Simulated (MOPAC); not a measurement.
# PM6-D3H4 run of C3HN3Si (SMILES N#C[SiH](C#N)C#N)

Wanted: a geometry optimisation of C3HN3Si. 

Program for the calculation: MOPAC 23.2.5.

11 further runs of the same task are left out: 11 set aside as unsound or not needed.

**1. The structure to begin with**

C3HN3Si has 8 atoms, charge 0, and is taken as a singlet. As SMILES, `N#C[SiH](C#N)C#N`. All atoms were displaced at random from a relaxed shape. The run starts from this shape.

Bond lengths: N1–C2 1.138 Å, C2–Si3 1.847 Å, Si3–C4 1.821 Å, C4–N5 1.156 Å, Si3–C6 1.822 Å, C6–N7 1.156 Å, Si3–H8 1.458 Å. Angles: N1–C2–Si3 178.4°, C2–Si3–C4 107.8°, C2–Si3–C6 106.2°, C4–Si3–C6 109.5°, Si3–C4–N5 177.5°, Si3–C6–N7 177.0°, C2–Si3–H8 109.7°, C4–Si3–H8 112.2°, C6–Si3–H8 111.1°.

**2. A structure relaxation at PM6-D3H4**

Contents of job.mop:

```
DISP EF GRADIENTS CHARGE=0 PRECISE GNORM=0.02 CYCLES=300 PM6-D3H4 AUX(PRECISION=6) THREADS=1
job C3HN3Si

N      2.387967 1    -1.563968 1    -0.119902 1
C      1.384646 1    -1.045881 1     0.017853 1
Si    -0.267994 1    -0.250611 1     0.235299 1
C     -0.982327 1     0.012771 1    -1.418755 1
N     -1.482032 1     0.179995 1    -2.448117 1
C      0.042502 1     1.360885 1     1.027735 1
N      0.179956 1     2.388422 1     1.540039 1
H     -1.113933 1    -1.093739 1     1.072000 1
```

On the command line:

```
$ mopac job.mop
```

job.out:

```text
MOPAC v23.2.5
PM6-D3H4 CALCULATION RESULTS
[...]
 *  GNORM      - EXIT WHEN GRADIENT NORM DROPS BELOW 0.020
[...]
           Empirical Formula: C3 H N3 Si  =     8 atoms
      MOLECULAR POINT GROUP   :   C1
[...]
 CYCLE:     1 TIME:   0.008 TIME LEFT:  2.00D  GRAD.:    91.719 HEAT:  68.84013
[...]
 CYCLE:    34 TIME:   0.008 TIME LEFT:  2.00D  GRAD.:     0.019 HEAT:  67.61019
[...]
     SCF FIELD WAS ACHIEVED
[...]
                              SUM =         67.61019 KCAL/MOL = FINAL HEAT OF FORMATION
          TOTAL ENERGY            =       -991.06551 EV
          ELECTRONIC ENERGY       =      -3072.59143 EV
          CORE-CORE REPULSION     =       2081.52592 EV
          COSMO AREA              =        148.37 SQUARE ANGSTROMS
          COSMO VOLUME            =        136.08 CUBIC ANGSTROMS
          GRADIENT NORM           =          0.01879          =       0.00664 PER ATOM
          IONIZATION POTENTIAL    =         12.403063 EV
          HOMO LUMO ENERGIES (EV) =        -12.403 -1.191
          NO. OF FILLED LEVELS    =         16
          MOLECULAR WEIGHT        =        107.1465         POINT GROUP:  C3v
[...]
                             CARTESIAN COORDINATES
   1    N        2.414869596    -1.588572560    -0.124020650
   2    C        1.388638813    -1.068016657     0.011789150
   3   Si       -0.252374494    -0.257126653     0.241123745
   4    C       -1.003072708     0.018162276    -1.421330035
   5    N       -1.486025232     0.182663193    -2.461652970
   6    C        0.016413778     1.384695762     1.038135319
   7    N        0.177102046     2.411741468     1.549925503
   8    H       -1.123257430    -1.088894110     1.064130355
           Empirical Formula: C3 H N3 Si  =     8 atoms
      MOLECULAR POINT GROUP   :   C3v
[...]
              NET ATOMIC CHARGES AND DIPOLE CONTRIBUTIONS
  ATOM NO.   TYPE          CHARGE      No. of ELECS.   s-Pop       p-Pop       d-Pop
    1          N          -0.120956        5.1210     1.79707     3.32388
    2          C          -0.160954        4.1610     1.22068     2.94027
    3         Si           0.800538        3.1995     1.08455     1.54685     0.56806
    4          C          -0.160964        4.1610     1.22068     2.94028
    5          N          -0.120937        5.1209     1.79707     3.32386
    6          C          -0.160965        4.1610     1.22068     2.94028
    7          N          -0.120937        5.1209     1.79707     3.32387
    8          H           0.045175        0.9548     0.95483
 DIPOLE           X         Y         Z       TOTAL
 POINT-CHG.    -2.168    -2.068     2.047     3.628
 HYBRID         0.393     0.376    -0.372     0.659
 SUM           -1.775    -1.692     1.675     2.970
[...]
 * JOB ENDED NORMALLY *
[...]
```

Wall time 0.14 s (1 thread of Intel Xeon Platinum 8559C (Emerald Rapids), shared host).

The path in brief:

```tsv
step	energy from the first frame kept (eV)	largest force (eV/Å)
0	0.0000	2.7577
2	-0.0414	0.2354
4	-0.0446	1.2037
6	-0.0522	0.2265
8	-0.0528	0.1776
10	-0.0532	0.0203
12	-0.0532	0.0146
14	-0.0533	0.0110
16	-0.0533	0.0095
18	-0.0533	0.0044
20	-0.0533	0.0034
22	-0.0533	0.0044
24	-0.0533	0.0030
26	-0.0533	0.0022
28	-0.0533	0.0016
30	-0.0533	0.0011
32	-0.0533	0.0005
33	-0.0533	0.0004
```

After the run. Bond lengths: N1–C2 1.159 Å, C2–Si3 1.845 Å, Si3–C4 1.845 Å, C4–N5 1.159 Å, Si3–C6 1.845 Å, C6–N7 1.159 Å, Si3–H8 1.459 Å. Angles: N1–C2–Si3 179.3°, C2–Si3–C4 108.4°, C2–Si3–C6 108.4°, C4–Si3–C6 108.4°, Si3–C4–N5 179.3°, Si3–C6–N7 179.3°, C2–Si3–H8 110.5°, C4–Si3–H8 110.5°, C6–Si3–H8 110.5°.

**3. Outcome**

At PM6-D3H4:

| quantity | value |
| --- | --- |
| total energy at the end | -36.42099 Eh |
| dipole moment | 2.97 D |
| HOMO energy | -12.40 eV |
| LUMO energy | -1.19 eV |
| HOMO–LUMO gap | 11.21 eV |
| dispersion energy | -2.74 kJ/mol |
| heat of formation | 67.6 kcal/mol |

At the final geometry: Bond lengths: N1–C2 1.159 Å, C2–Si3 1.845 Å, Si3–C4 1.845 Å, C4–N5 1.159 Å, Si3–C6 1.845 Å, C6–N7 1.159 Å, Si3–H8 1.459 Å. Angles: N1–C2–Si3 179.3°, C2–Si3–C4 108.4°, C2–Si3–C6 108.4°, C4–Si3–C6 108.4°, Si3–C4–N5 179.3°, Si3–C6–N7 179.3°, C2–Si3–H8 110.5°, C4–Si3–H8 110.5°, C6–Si3–H8 110.5°. The optimisation took 33 steps and changed the energy by -0.053 eV.
